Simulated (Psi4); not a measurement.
# SiH3Br (SiBrH3): MN15/pcseg-2 (sweep point 3)

What is the vertical ionisation energy of SiH3Br (SiBrH3) at MN15/pcseg-2 (sweep point 3)? 

Program for the calculation: Psi4 1.11.

**1. The structure to begin with**

The species is SiH3Br (5 atoms), meant as a singlet with charge 0. As SMILES, `[H][Si]([H])([H])Br`. Geometry: relaxed at GFN2-xTB.

Bond lengths: Si1–Br2 2.210 Å, Si1–H3 1.454 Å, Si1–H4 1.454 Å, Si1–H5 1.453 Å. Angles: Br2–Si1–H3 105.6°, Br2–Si1–H4 105.6°, Br2–Si1–H5 105.7°, H3–Si1–H4 113.0°, H3–Si1–H5 113.0°, H4–Si1–H5 113.0°.

**2. A single-point energy at MN15/pcseg-2 (sweep point 3)**

Input file brh3si.in:

```
memory 1.6 GB

molecule {
  0 1
  Si    -0.00315584     0.00355269    -0.39196699
  Br     0.02486880    -0.03732209     3.78478128
  H      2.63817105     0.02059801    -1.14600551
  H     -1.33773712     2.29749123    -1.09999068
  H     -1.32214688    -2.28433873    -1.14683699
  units au
  symmetry c1
}

set basis pcseg-2
set reference rks
set puream true
set scf_type pk
set dft_radial_points 99
set dft_spherical_points 590

energy('mn15')
```

On the command line:

```console
$ psi4 brh3si.in brh3si.out -n 1
```

brh3si.out:

```text
[...]
  Running in c1 symmetry.
[...]
  Nuclear repulsion =  152.061548387040659
[...]
  Multiplicity = 1
[...]
  Nalpha       = 26
  Nbeta        = 26
[...]
    Number of basis functions: 119
[...]
   @RKS iter   1: -2865.60572622041036   -1.40098e+00   9.81593e-03 DIIS/ADIIS
[...]
   @RKS iter   7: -2865.86283038985175   -1.00164e-07   4.66418e-07 DIIS
[...]
    Orbital Energies [Eh]
    ---------------------
    Doubly Occupied:
       1A   -479.926082     2A    -65.326870     3A    -61.209088
       4A    -55.846505     5A    -55.842685     6A    -55.842684
       7A     -8.285693     8A     -6.384217     9A     -6.376104
      10A     -6.376101    11A     -5.203387    12A     -3.729045
      13A     -3.724566    14A     -3.724565    15A     -2.671534
      16A     -2.669163    17A     -2.669161    18A     -2.662718
      19A     -2.662717    20A     -0.812768    21A     -0.590288
      22A     -0.426121    23A     -0.426086    24A     -0.402819
      25A     -0.333763    26A     -0.333728
[...]
  @RKS Final Energy: -2865.86283038985175
   => Energetics <=
    Nuclear Repulsion Energy =            152.0615483870406592
    One-Electron Energy =               -4287.9598038668145819
    Two-Electron Energy =                1334.8875289863315174
    DFT Exchange-Correlation Energy =     -64.8521038964097158
    Empirical Dispersion Energy =           0.0000000000000000
    VV10 Nonlocal Energy =                  0.0000000000000000
    Total Energy =                      -2865.8628303898517515
[...]
 Multipole Moments:
 ------------------------------------------------------------------------------------
     Multipole            Electronic (a.u.)      Nuclear  (a.u.)        Total (a.u.)
 ------------------------------------------------------------------------------------
 L = 1.  Multiply by 2.5417464519 to convert [e a0] to [Debye]
 Dipole X            :          0.0667885           -0.0718287           -0.0050401
 Dipole Y            :         -0.1011072            0.1075018            0.0063946
 Dipole Z            :         10.2300286          -10.9102759           -0.6802473
 Magnitude           :                                                    0.6802960
[...]
```

Run time: 30 s. Hardware: 1 thread of Intel Xeon Platinum 8259CL at 2.50GHz (Skylake/Cascade Lake), shared host; peak memory 0.79 GiB.

**3. The doublet cation**

Input file input.inp:

```
memory 1.6 GB

molecule system {
  1 2
  Si    -0.00315584     0.00355269    -0.39196699
  Br     0.02486880    -0.03732209     3.78478128
  H      2.63817105     0.02059801    -1.14600551
  H     -1.33773712     2.29749123    -1.09999068
  H     -1.32214688    -2.28433873    -1.14683699
  units au
  symmetry c1
}

set basis pcseg-2
set reference uks
set puream true
set scf_type pk
set dft_radial_points 99
set dft_spherical_points 590
set maxiter 150

e, wfn = energy("mn15", return_wfn=True)
print_variables()
```

On the command line:

```console
$ psi4 -i input.inp -o input.out -n 1
```

input.out:

```text
[...]
  Running in c1 symmetry.
[...]
  Nuclear repulsion =  152.061548387040659
[...]
  Multiplicity = 2
[...]
  Nalpha       = 26
  Nbeta        = 25
[...]
    Number of basis functions: 119
[...]
   @UKS iter   1: -2865.30283176508328   -1.09809e+00   8.69996e-03 DIIS/ADIIS
[...]
   @UKS iter   9: -2865.46598427610570   -1.47022e-07   5.94827e-07 DIIS
[...]
   @S^2 Observed:                7.544022925E-01
[...]
    Orbital Energies [Eh]
    ---------------------
    Alpha Occupied:
       1A   -480.259698     2A    -65.548787     3A    -61.541666
       4A    -56.180028     5A    -56.175368     6A    -56.171639
       7A     -8.615582     8A     -6.720175     9A     -6.707095
      10A     -6.699089    11A     -5.427242    12A     -3.954463
      13A     -3.947907    14A     -3.946524    15A     -3.006065
      16A     -3.004266    17A     -2.997900    18A     -2.988577
      19A     -2.987931    20A     -1.129786    21A     -0.823671
      22A     -0.691982    23A     -0.675268    24A     -0.660748
      25A     -0.620020    26A     -0.597938
    Alpha Virtual:
[...]
  @UKS Final Energy: -2865.46598427610570
   => Energetics <=
    Nuclear Repulsion Energy =            152.0615483870406592
    One-Electron Energy =               -4272.8407574729772023
    Two-Electron Energy =                1319.9830923750905640
    DFT Exchange-Correlation Energy =     -64.6698675652597075
    Empirical Dispersion Energy =           0.0000000000000000
    VV10 Nonlocal Energy =                  0.0000000000000000
    Total Energy =                      -2865.4659842761057007
[...]
 Multipole Moments:
 ------------------------------------------------------------------------------------
     Multipole            Electronic (a.u.)      Nuclear  (a.u.)        Total (a.u.)
 ------------------------------------------------------------------------------------
 L = 1.  Multiply by 2.5417464519 to convert [e a0] to [Debye]
 Dipole X            :          0.1471361           -0.0718287            0.0753075
 Dipole Y            :         -0.0567140            0.1075018            0.0507878
 Dipole Z            :          9.9048930          -10.9102759           -1.0053829
 Magnitude           :                                                    1.0094778
[...]
```

It took 50 s on 1 thread of Intel Xeon Platinum 8259CL at 2.50GHz (Skylake/Cascade Lake), shared host; peak memory 0.79 GiB.

**4. Summary of results**

At MN15/pcseg-2 (sweep point 3):

```
                                          quantity           value
                      singlet SiH3Br: total energy  -2865.86283 Eh
                     singlet SiH3Br: dipole moment          1.73 D
                       singlet SiH3Br: HOMO energy        -9.08 eV
                       singlet SiH3Br: LUMO energy         0.14 eV
                     singlet SiH3Br: HOMO–LUMO gap         9.22 eV
                      doublet cation: total energy  -2865.46598 Eh
doublet cation: HOMO energy (highest over α and β)       -16.03 eV
 doublet cation: LUMO energy (lowest over α and β)       -12.46 eV
                              doublet cation: ⟨S²⟩           0.754
vertical ionisation energy (to the doublet cation)       10.799 eV
```

What this shows: The vertical ionisation energy comes to 10.80 eV (249 kcal/mol). −ε(HOMO) before ionisation, 9.08 eV, is 1.72 eV below this ionisation energy.
